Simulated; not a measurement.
# LaTl: a normal mode against strain

How does the energy of LaTl (Pm-3m, No. 221; 2 atoms in the cell) change over two coordinates at once? A grid of runs gives the map.

Method: DFT PBEsol, scalar-relativistic, plane waves, PAW.

12 further runs of the same task are left out: 12 set aside as unsound or not needed.

**1. The system as given**

Symmetry: Pm-3m, No. 221, cubic system. The conventional cell has a = 3.920 Å, b = 3.920 Å, c = 3.920 Å, α = 90.00°, β = 90.00°, γ = 90.00°. La (site symmetry m-3m) has 8 Tl at 3.39 Å as nearest neighbours. Tl (site symmetry m-3m) is surrounded by 8 La at 3.39 Å.

Coordinates:

```cif
data_structure
_symmetry_space_group_name_H-M 'Pm-3m'
_symmetry_Int_Tables_number 221
_cell_length_a 3.9200
_cell_length_b 3.9200
_cell_length_c 3.9200
_cell_angle_alpha 90.000
_cell_angle_beta 90.000
_cell_angle_gamma 90.000
_cell_volume 60.24
loop_
_atom_site_label
_atom_site_type_symbol
_atom_site_symmetry_multiplicity
_atom_site_Wyckoff_symbol
_atom_site_fract_x
_atom_site_fract_y
_atom_site_fract_z
_atom_site_occupancy
La1 La 1 a 0.00000 0.00000 0.00000 1
Tl1 Tl 1 b 0.50000 0.50000 0.50000 1
```

It is the result of an earlier relaxation at this level (volume 30.12 Å³/atom; gap on the mesh: none (metal)).

**2. Setting up the map**

The energy is mapped over a normal mode and a strain (zone-centre modes of the cell shown) (x along [1 0 0], y along [0 1 0], z along [0 0 1] of the conventional cell).

First coordinate, amplitude of mode 4 (76 cm⁻¹), largest displacement in the unstrained cell: 11 values from −0.347 Å. Second coordinate, equal normal strain along x, y and z: 7 values from −2.50 %.

Nothing else is relaxed (the pattern is fixed in fractional coordinates). Energies count from the relaxed high-symmetry cell. Points are written as (first, second).

The modes come from a phonon run on the reference cell, made beforehand.

The patterns, per unit of each coordinate (Å):

```tsv
atom	x1	y1	z1
La1	1.000	0.000	0.000
Tl2	-0.680	0.000	0.000
```

Below, 8 of the grid's runs; all are launched alike.

**3. The run at (−0.208 Å, −2.50 %)**

input.yaml reads:

```yaml
crystal:
  lattice:
    - [3.8220203789, 0.0, 0.0]
    - [0.0, 3.8220203789, 0.0]
    - [0.0, 0.0, 3.8220203789]
  atoms:
    - { symbol: La, position: [-0.0531119617, 0.0, 0.0] }
    - { symbol: Tl, position: [0.5360971817, 0.5, 0.5] }
basis:
  ecutwfc: 420
kpoints:
  mp_grid: { grid: [12, 12, 12] }
hamiltonian:
  xc: pbesol
scf:
  occupations: { method: gaussian, width: 0.15 }
output:
  forces: true
  stress: true
  eigenvalues: true
```

Command:

```bash
$ dft run input.yaml --threads 2 --pin off --max-ram 5120MiB --backend cpu --events-out ev --progress --plain --runs-dir out
```

Log:

```text
Warning: RAYON_NUM_THREADS=2 ignored (pool sized by the plan → 2); use --threads N
Engine: dft, aarch64-unknown-linux-gnu
Pseudopotentials: kind: paw
Pseudopotential: La, paw, valence charge 11, recommended cutoff 420 eV (normal), La.paw
Pseudopotential: Tl, paw, valence charge 13, recommended cutoff 420 eV (normal), Tl.paw
Functional definition: PBEsol
  exchange = pbesol_x
  correlation = pbesol_c
Crystal: 2 atoms, lattice volume = 55.831 Å³
Basis set: ecut = 420 eV, 1045 PW (Γ), exchange–correlation on 54×54×54 points (8 copies of the dense FFT grid, shifted against one another)
Bands: 16, of which v1, the nominal top of the filled ones, is band 12 counted from 1 (11 counted from 0)
Symmetry: 8 space group operations
Space group: P4mm (ITA 99), of the structure as read, at distance tolerance 3.8e-5 Å
k-points: 196 of 1728 (time reversal used)
Non-local potential: La, projectors of the file, l = 0: 3, l = 1: 2, l = 2: 2, l = 3: 3
Non-local potential: Tl, projectors of the file, l = 0: 2, l = 1: 2, l = 2: 2, l = 3: 1
PAW form: soft (Blöchl's): semilocal exchange-correlation on the pseudo side does not see the compensation charge
PAW frozen core: La, regenerated for the run's functional, and the local potential with it (the file was generated under x = pbe(κ = 0.804, μ = 0.2195149727645171), c = pbe(β = 0.06672455060314922))
PAW frozen core: Tl, regenerated for the run's functional, and the local potential with it (the file was generated under x = pbe(κ = 0.804, μ = 0.2195149727645171), c = pbe(β = 0.06672455060314922))
PAW one-centre angular grid: La, 590 points (default); XC on 64 Gauss nodes
PAW one-centre angular grid: Tl, 590 points (default); XC on 64 Gauss nodes
Initial density: superposition of atomic densities (neutral atoms: chi_scale 0, normalization atom), corrected by the library's trained network
Initial wavefunctions: pseudopotential atomic-orbital guess
Functional: x = pbesol(κ = 0.804, μ = 0.12345679012345678), c = pbesol(β = 0.046)
SCF iter   1: F=—  HF=-17457.654957 eV  |F-HF|=—  |Δ(HF+E_count)|=         —  Δρ=2.88e-3  dr2=4.46e-3  ethr=1.77e-3  ⟨swp⟩=4.0  Hψ=13157  notcnv=0
preconditioner: auto → Kerker (q_TF=auto, 2.370 Å⁻¹)  [metal: Δε(μ)=0.012 eV  Ē_g=11.843 eV  σ=0.150 eV  W_gap=0.04  n_scr=18 (ndim 8)  ℏωp=23.3 eV  f_vac=0.000  D(μ)=1.28/eV (n_scr^D=6)]
SCF iter   2: F=—  HF=-17457.654614 eV  |F-HF|=—  |Δ(HF+E_count)|=   3.43e-4  Δρ=1.44e-3  dr2=1.24e-3  ethr=1.86e-5  ⟨swp⟩=2.2  Hψ=6876  notcnv=0
SCF iter   3: F=—  HF=-17457.654408 eV  |F-HF|=—  |Δ(HF+E_count)|=   2.05e-4  Δρ=2.80e-4  dr2=4.99e-5  ethr=5.18e-6  ⟨swp⟩=2.0  Hψ=4686  notcnv=0
SCF iter   4: F=—  HF=-17457.654407 eV  |F-HF|=—  |Δ(HF+E_count)|=   1.24e-6  Δρ=5.79e-5  dr2=3.28e-6  ethr=2.08e-7  ⟨swp⟩=2.2  Hψ=4121  notcnv=0
SCF iter   5: F=—  HF=-17457.654406 eV  |F-HF|=—  |Δ(HF+E_count)|=   6.55e-7  Δρ=1.48e-5  dr2=1.62e-7  ethr=1.37e-8  ⟨swp⟩=2.0  Hψ=5167  notcnv=0
SCF iter   6: F=-17457.654406 eV  HF=-17457.654406 eV  |F-HF|=3.03e-9  |Δ(HF+E_count)|=   6.54e-9  Δρ=4.24e-6  dr2=1.21e-8  ethr=4.17e-10  ⟨swp⟩=5.5  Hψ=14674  notcnv=0
SCF 1 converged in 6 iterations: F = -17457.654406 eV  dr2 = 1.21e-8
SCF converged after 6 iterations
Free energy (F): -17457.654406 eV
Harris-Foulkes:  -17457.654406 eV  (|F-HF|=3.03e-9)
Internal energy: -17457.639904 eV  (E = F + TS)
E sigma→0 (E₀):  -17457.647155 eV
Entropy (-TS):   -0.014503 eV (-7.251 meV/atom)
Fermi energy:    12.923767 eV
--- Per-component energies (eV) ---
  E_band       = 14.087327
  E_kinetic    = 531.292962
  E_local      = -1129.837335  (includes V_loc(G=0)·N_el)
  E_nonlocal   = 415.410607
  E_hartree    = 414.924639
  E_xc         = -369.085577
  E_vxc        = -292.283790  (∫ρ·V_xc dr)
  E_paw        = -15347.271757  (= ΣΔE_a)
  E_vpaw       = -340.344538  (= ΣTr[D̂ρ^β])
  E_aug_tail   = 0.000034  (compensation charges beyond the density's cutoff)
  E_ewald      = -1973.281251
  E_core_change = 0.207775  (= ΣΔE_core)
  E_smearing   = -0.014503  (= −TS)
  E_closure    = -0.000000  (closes the sum)
  Σ components = -17457.654406   (vs F -17457.654406, Δ=0.00e0)
--- Forces (eV/Å), atoms counted from 1 ---
  atom   1  La     1.06591904     0.00000000     0.00000000
  atom   2  Tl    -1.06592058    -0.00000000     0.00000000
  max |Σ_I F_I| component: 1.55e-6 eV/Å
--- Stress (GPa, compression-positive) ---
        5.591851       0.000000       0.000000
        0.000000       6.973829       0.000000
        0.000000       0.000000       6.973829
  P = ⅓ Tr σ = 6.5132 GPa (65.132 kbar)
--- Band table (eV; the first three rows and the last of 196) ---
  k-point 0: bands = ["-19.7714", "-3.2538", "-3.2538", "-3.2492", "1.2771", "1.3397", "1.4609", "1.5345", "1.5345", "4.6362", "12.2564", "12.6024", "14.5279", "14.5279", "14.6860", "14.8455"]
  k-point 1: bands = ["-19.7674", "-3.3180", "-3.2527", "-3.2448", "1.2937", "1.3424", "1.4621", "1.5361", "1.5383", "4.7487", "12.2834", "12.6126", "14.4131", "14.4843", "14.6652", "14.8357"]
  k-point 2: bands = ["-19.7563", "-3.4850", "-3.2496", "-3.2349", "1.3174", "1.3721", "1.4671", "1.5400", "1.5472", "5.0662", "12.2933", "12.5175", "14.2297", "14.3301", "14.5764", "14.8099"]
  k-point 195: bands = ["-19.6024", "-3.8489", "-3.8489", "-3.8198", "1.5831", "1.6056", "1.6056", "1.7230", "1.7314", "7.9033", "10.2727", "10.2727", "10.5098", "14.8818", "14.8818", "14.8836"]
```

It took 8.6 s on 2 threads of Arm Neoverse V1, shared host; peak memory 0.48 GiB.

On the map this point reads 228 meV.

**4. The run at (−0.139 Å, −2.50 %)**

input.yaml, as its differences from that of step 3:

```diff
@@ -6,4 +6,4 @@
   atoms:
-    - { symbol: La, position: [-0.0531119617, 0.0, 0.0] }
-    - { symbol: Tl, position: [0.5360971817, 0.5, 0.5] }
+    - { symbol: La, position: [-0.0354079745, 0.0, 0.0] }
+    - { symbol: Tl, position: [0.5240647878, 0.5, 0.5] }
 basis:
```

Command:

```bash
$ dft run input.yaml --threads 2 --pin off --max-ram 5120MiB --backend cpu --events-out ev --progress --plain --runs-dir out
```

Log:

```text
[... 31 lines left out ...]
SCF 1 converged in 6 iterations: F = -17457.751482 eV  dr2 = 7.59e-9
SCF converged after 6 iterations
Free energy (F): -17457.751482 eV
Harris-Foulkes:  -17457.751482 eV  (|F-HF|=2.07e-9)
Internal energy: -17457.734901 eV  (E = F + TS)
E sigma→0 (E₀):  -17457.743191 eV
Entropy (-TS):   -0.016581 eV (-8.290 meV/atom)
Fermi energy:    12.921494 eV
--- Per-component energies (eV) ---
  E_band       = 14.627995
  E_kinetic    = 530.915493
  E_local      = -1120.662625  (includes V_loc(G=0)·N_el)
  E_nonlocal   = 415.391964
  E_hartree    = 410.766422
  E_xc         = -368.857216
  E_vxc        = -291.994490  (∫ρ·V_xc dr)
  E_paw        = -15347.395607  (= ΣΔE_a)
  E_vpaw       = -340.555229  (= ΣTr[D̂ρ^β])
  E_aug_tail   = 0.000034  (compensation charges beyond the density's cutoff)
  E_ewald      = -1978.101139
  E_core_change = 0.207775  (= ΣΔE_core)
  E_smearing   = -0.016581  (= −TS)
  E_closure    = -0.000000  (closes the sum)
  Σ components = -17457.751482   (vs F -17457.751482, Δ=0.00e0)
--- Forces (eV/Å), atoms counted from 1 ---
  atom   1  La     0.65178080     0.00000000     0.00000000
  atom   2  Tl    -0.65179167    -0.00000000     0.00000000
  max |Σ_I F_I| component: 1.09e-5 eV/Å
--- Stress (GPa, compression-positive) ---
        5.225311       0.000000       0.000000
        0.000000       5.689026       0.000000
        0.000000       0.000000       5.689026
  P = ⅓ Tr σ = 5.5345 GPa (55.345 kbar)
--- Band table (eV; the first three rows and the last of 196) ---
  k-point 0: bands = ["-19.7753", "-3.2391", "-3.2391", "-3.2373", "1.3337", "1.3617", "1.5277", "1.5610", "1.5610", "4.6258", "12.4298", "12.5988", "14.5230", "14.5230", "14.6046", "14.8303"]
  k-point 1: bands = ["-19.7713", "-3.3022", "-3.2376", "-3.2345", "1.3475", "1.3694", "1.5280", "1.5635", "1.5650", "4.7371", "12.4482", "12.6104", "14.4109", "14.4849", "14.5779", "14.8198"]
  k-point 2: bands = ["-19.7603", "-3.4678", "-3.2336", "-3.2275", "1.3580", "1.4181", "1.5308", "1.5702", "1.5745", "5.0520", "12.3925", "12.5549", "14.2318", "14.3458", "14.4712", "14.7909"]
  k-point 195: bands = ["-19.6070", "-3.8289", "-3.8289", "-3.8161", "1.6236", "1.6341", "1.6341", "1.7720", "1.7760", "8.0862", "10.2284", "10.2284", "10.3475", "14.8753", "14.8753", "14.8755"]
```

Wall time 9.4 s (2 threads of Arm Neoverse V1, shared host); peak memory 0.48 GiB.

On the map this point reads 131 meV.

**5. Point (−0.208 Å, −1.67 %)**

input.yaml reads:

```yaml
crystal:
  lattice:
    - [3.8545565523, 0.0, 0.0]
    - [0.0, 3.8545565523, 0.0]
    - [0.0, 0.0, 3.8545565523]
  atoms:
    - { symbol: La, position: [-0.0531119617, 0.0, 0.0] }
    - { symbol: Tl, position: [0.5360971817, 0.5, 0.5] }
basis:
  ecutwfc: 420
kpoints:
  mp_grid: { grid: [12, 12, 12] }
hamiltonian:
  xc: pbesol
scf:
  occupations: { method: gaussian, width: 0.15 }
output:
  forces: true
  stress: true
  eigenvalues: true
```

Command:

```bash
$ dft run input.yaml --threads 2 --pin off --max-ram 5120MiB --backend cpu --events-out ev --progress --plain --runs-dir out
```

Log:

```text
Warning: RAYON_NUM_THREADS=2 ignored (pool sized by the plan → 2); use --threads N
[... 7 set-up lines as earlier in the session ...]
Crystal: 2 atoms, lattice volume = 57.269 Å³
Basis set: ecut = 420 eV, 1141 PW (Γ), exchange–correlation on 54×54×54 points (8 copies of the dense FFT grid, shifted against one another)
Bands: 16, of which v1, the nominal top of the filled ones, is band 12 counted from 1 (11 counted from 0)
[... 1 set-up line as earlier in the session ...]
Space group: P4mm (ITA 99), of the structure as read, at distance tolerance 3.9e-5 Å
k-points: 196 of 1728 (time reversal used)
[... 10 set-up lines as earlier in the session ...]
SCF iter   1: F=—  HF=-17457.704776 eV  |F-HF|=—  |Δ(HF+E_count)|=         —  Δρ=2.81e-3  dr2=4.34e-3  ethr=1.77e-3  ⟨swp⟩=4.0  Hψ=13014  notcnv=0
preconditioner: auto → Kerker (q_TF=auto, 2.360 Å⁻¹)  [metal: Δε(μ)=0.017 eV  Ē_g=11.786 eV  σ=0.150 eV  W_gap=0.07  n_scr=18 (ndim 8)  ℏωp=23.0 eV  f_vac=0.000  D(μ)=1.30/eV (n_scr^D=6)]
SCF iter   2: F=—  HF=-17457.704256 eV  |F-HF|=—  |Δ(HF+E_count)|=   5.21e-4  Δρ=1.40e-3  dr2=1.20e-3  ethr=1.81e-5  ⟨swp⟩=2.2  Hψ=6903  notcnv=0
SCF iter   3: F=—  HF=-17457.704079 eV  |F-HF|=—  |Δ(HF+E_count)|=   1.77e-4  Δρ=2.75e-4  dr2=4.98e-5  ethr=5.02e-6  ⟨swp⟩=2.0  Hψ=4703  notcnv=0
SCF iter   4: F=—  HF=-17457.704080 eV  |F-HF|=—  |Δ(HF+E_count)|=   9.08e-7  Δρ=5.78e-5  dr2=3.38e-6  ethr=2.08e-7  ⟨swp⟩=2.1  Hψ=3965  notcnv=0
SCF iter   5: F=—  HF=-17457.704079 eV  |F-HF|=—  |Δ(HF+E_count)|=   6.40e-7  Δρ=1.52e-5  dr2=1.72e-7  ethr=1.41e-8  ⟨swp⟩=2.0  Hψ=5288  notcnv=0
SCF iter   6: F=-17457.704079 eV  HF=-17457.704079 eV  |F-HF|=3.16e-9  |Δ(HF+E_count)|=   7.26e-9  Δρ=4.34e-6  dr2=1.34e-8  ethr=4.17e-10  ⟨swp⟩=5.6  Hψ=14805  notcnv=0
SCF 1 converged in 6 iterations: F = -17457.704079 eV  dr2 = 1.34e-8
SCF converged after 6 iterations
Free energy (F): -17457.704079 eV
Harris-Foulkes:  -17457.704079 eV  (|F-HF|=3.16e-9)
Internal energy: -17457.689450 eV  (E = F + TS)
E sigma→0 (E₀):  -17457.696765 eV
Entropy (-TS):   -0.014629 eV (-7.315 meV/atom)
Fermi energy:    12.541649 eV
--- Per-component energies (eV) ---
  E_band       = 5.008110
  E_kinetic    = 530.246412
  E_local      = -1153.468606  (includes V_loc(G=0)·N_el)
  E_nonlocal   = 415.379057
  E_hartree    = 422.436463
  E_xc         = -368.563468
  E_vxc        = -291.595304  (∫ρ·V_xc dr)
  E_paw        = -15347.302261  (= ΣΔE_a)
  E_vpaw       = -340.426295  (= ΣTr[D̂ρ^β])
  E_aug_tail   = 0.000034  (compensation charges beyond the density's cutoff)
  E_ewald      = -1956.624855
  E_core_change = 0.207775  (= ΣΔE_core)
  E_smearing   = -0.014629  (= −TS)
  E_closure    = 0.000000  (closes the sum)
  Σ components = -17457.704079   (vs F -17457.704079, Δ=0.00e0)
--- Forces (eV/Å), atoms counted from 1 ---
  atom   1  La     0.96735387     0.00000000     0.00000000
  atom   2  Tl    -0.96736162    -0.00000000     0.00000000
  max |Σ_I F_I| component: 7.75e-6 eV/Å
--- Stress (GPa, compression-positive) ---
        3.813304       0.000000       0.000000
        0.000000       4.986419       0.000000
        0.000000       0.000000       4.986419
  P = ⅓ Tr σ = 4.5954 GPa (45.954 kbar)
--- Band table (eV; the first three rows and the last of 196) ---
  k-point 0: bands = ["-20.2133", "-3.7004", "-3.7004", "-3.6965", "0.9501", "1.0059", "1.1170", "1.1847", "1.1847", "4.3377", "11.9005", "12.2343", "14.0853", "14.0853", "14.2366", "14.3937"]
  k-point 1: bands = ["-20.2097", "-3.7586", "-3.6991", "-3.6923", "0.9653", "1.0087", "1.1179", "1.1858", "1.1880", "4.4447", "11.9261", "12.2408", "13.9742", "14.0450", "14.2180", "14.3844"]
  k-point 2: bands = ["-20.1998", "-3.9107", "-3.6956", "-3.6829", "0.9865", "1.0372", "1.1222", "1.1883", "1.1953", "4.7479", "11.9214", "12.1454", "13.8017", "13.9019", "14.1377", "14.3601"]
  k-point 195: bands = ["-20.0619", "-4.2460", "-4.2460", "-4.2200", "1.2171", "1.2393", "1.2393", "1.3640", "1.3716", "7.5289", "9.9723", "9.9723", "10.1968", "14.4231", "14.4231", "14.4246"]
```

It took 9.1 s on 2 threads of Arm Neoverse V1, shared host; peak memory 0.49 GiB.

On the map this point reads 179 meV.

**6. The run at (0.000 Å, −0.83 %)**

input.yaml reads:

```yaml
crystal:
  lattice:
    - [3.8874847279, 0.0, 0.0]
    - [0.0, 3.8874847279, 0.0]
    - [0.0, 0.0, 3.8874847279]
  atoms:
    - { symbol: La, position: [0.0, 0.0, 0.0] }
    - { symbol: Tl, position: [0.5, 0.5, 0.5] }
basis:
  ecutwfc: 420
kpoints:
  mp_grid: { grid: [12, 12, 12] }
hamiltonian:
  xc: pbesol
scf:
  occupations: { method: gaussian, width: 0.15 }
output:
  forces: true
  stress: true
  eigenvalues: true
```

Command:

```bash
$ dft run input.yaml --threads 2 --pin off --max-ram 5120MiB --backend cpu --events-out ev --progress --plain --runs-dir out
```

Log:

```text
Warning: RAYON_NUM_THREADS=2 ignored (pool sized by the plan → 2); use --threads N
[... 7 set-up lines as earlier in the session ...]
Crystal: 2 atoms, lattice volume = 58.750 Å³
Basis set: ecut = 420 eV, 1189 PW (Γ), exchange–correlation on 54×54×54 points (8 copies of the dense FFT grid, shifted against one another)
Bands: 16, of which v1, the nominal top of the filled ones, is band 12 counted from 1 (11 counted from 0)
Symmetry: 48 space group operations
Space group: Pm-3m (ITA 221), of the structure as read, at distance tolerance 3.9e-5 Å
k-points: 84 of 1728
[... 10 set-up lines as earlier in the session ...]
SCF iter   1: F=—  HF=-17457.877653 eV  |F-HF|=—  |Δ(HF+E_count)|=         —  Δρ=2.59e-3  dr2=3.67e-3  ethr=1.77e-3  ⟨swp⟩=4.0  Hψ=5577  notcnv=0
preconditioner: auto → Kerker (q_TF=auto, 2.350 Å⁻¹)  [metal: Δε(μ)=0.033 eV  Ē_g=11.640 eV  σ=0.150 eV  W_gap=0.12  n_scr=18 (ndim 8)  ℏωp=22.7 eV  f_vac=0.000  D(μ)=1.74/eV (n_scr^D=18)]
SCF iter   2: F=—  HF=-17457.876562 eV  |F-HF|=—  |Δ(HF+E_count)|=   1.09e-3  Δρ=1.14e-3  dr2=7.21e-4  ethr=1.53e-5  ⟨swp⟩=2.1  Hψ=2994  notcnv=0
SCF iter   3: F=—  HF=-17457.876470 eV  |F-HF|=—  |Δ(HF+E_count)|=   9.25e-5  Δρ=2.61e-4  dr2=3.03e-5  ethr=3.00e-6  ⟨swp⟩=2.0  Hψ=2051  notcnv=0
SCF iter   4: F=—  HF=-17457.876493 eV  |F-HF|=—  |Δ(HF+E_count)|=   2.28e-5  Δρ=6.17e-5  dr2=1.75e-6  ethr=1.26e-7  ⟨swp⟩=3.0  Hψ=2410  notcnv=0
iter 5 did not close the SCF: its close was put off for the readings that it lacked (scf_convergence_deferred on its scf_iter line)
SCF iter   5: F=-17457.876493 eV  HF=-17457.876493 eV  |F-HF|=1.56e-8  |Δ(HF+E_count)|=   3.08e-7  Δρ=1.29e-5  dr2=9.91e-8  ethr=7.30e-9  ⟨swp⟩=2.6  Hψ=2276  notcnv=0
SCF iter   6: F=-17457.876493 eV  HF=-17457.876493 eV  |F-HF|=2.50e-9  |Δ(HF+E_count)|=   2.69e-8  Δρ=3.69e-6  dr2=8.16e-9  ethr=4.13e-10  ⟨swp⟩=4.1  Hψ=5705  notcnv=0
SCF 1 converged in 6 iterations: F = -17457.876493 eV  dr2 = 8.16e-9
SCF converged after 6 iterations
Free energy (F): -17457.876493 eV
Harris-Foulkes:  -17457.876493 eV  (|F-HF|=2.50e-9)
Internal energy: -17457.857059 eV  (E = F + TS)
E sigma→0 (E₀):  -17457.866776 eV
Entropy (-TS):   -0.019434 eV (-9.717 meV/atom)
Fermi energy:    12.171114 eV
--- Per-component energies (eV) ---
  E_band       = -2.984980
  E_kinetic    = 528.601756
  E_local      = -1160.623644  (includes V_loc(G=0)·N_el)
  E_nonlocal   = 415.360767
  E_hartree    = 422.489361
  E_xc         = -367.655147
  E_vxc        = -290.414902  (∫ρ·V_xc dr)
  E_paw        = -15347.564793  (= ΣΔE_a)
  E_vpaw       = -340.887989  (= ΣTr[D̂ρ^β])
  E_aug_tail   = 0.000034  (compensation charges beyond the density's cutoff)
  E_ewald      = -1948.673167
  E_core_change = 0.207775  (= ΣΔE_core)
  E_smearing   = -0.019434  (= −TS)
  E_closure    = 0.000000  (closes the sum)
  Σ components = -17457.876493   (vs F -17457.876493, Δ=0.00e0)
--- Forces (eV/Å), atoms counted from 1 ---
  atom   1  La     0.00000000     0.00000000     0.00000000
  atom   2  Tl     0.00000000     0.00000000     0.00000000
  max |Σ_I F_I| component: 3.29e-32 eV/Å
--- Stress (GPa, compression-positive) ---
        1.385947      -0.000000       0.000000
       -0.000000       1.385947       0.000000
        0.000000       0.000000       1.385947
  P = ⅓ Tr σ = 1.3859 GPa (13.859 kbar)
--- Band table (eV; the first three rows and the last of 84) ---
  k-point 0: bands = ["-20.6613", "-4.1240", "-4.1240", "-4.1240", "0.7240", "0.7240", "0.8920", "0.8920", "0.8920", "4.0369", "11.8702", "11.8702", "13.6412", "13.6412", "13.6412", "13.9217"]
  k-point 1: bands = ["-20.6582", "-4.1753", "-4.1222", "-4.1222", "0.7262", "0.7417", "0.8929", "0.8938", "0.8938", "4.1371", "11.8730", "11.8826", "13.5389", "13.6134", "13.6134", "13.9120"]
  k-point 2: bands = ["-20.6495", "-4.3112", "-4.1173", "-4.1173", "0.7323", "0.7901", "0.8956", "0.8988", "0.8988", "4.4229", "11.6779", "11.9175", "13.3848", "13.5080", "13.5080", "13.8841"]
  k-point 83: bands = ["-20.5270", "-4.6148", "-4.6148", "-4.6148", "0.9338", "0.9338", "0.9338", "1.0962", "1.0962", "7.4801", "9.6067", "9.6067", "9.6067", "13.9572", "13.9572", "13.9572"]
```

It took 2.7 s on 2 threads of Arm Neoverse V1, shared host; peak memory 0.38 GiB.

On the map this point reads 6 meV.

[end of part 1 of 2]
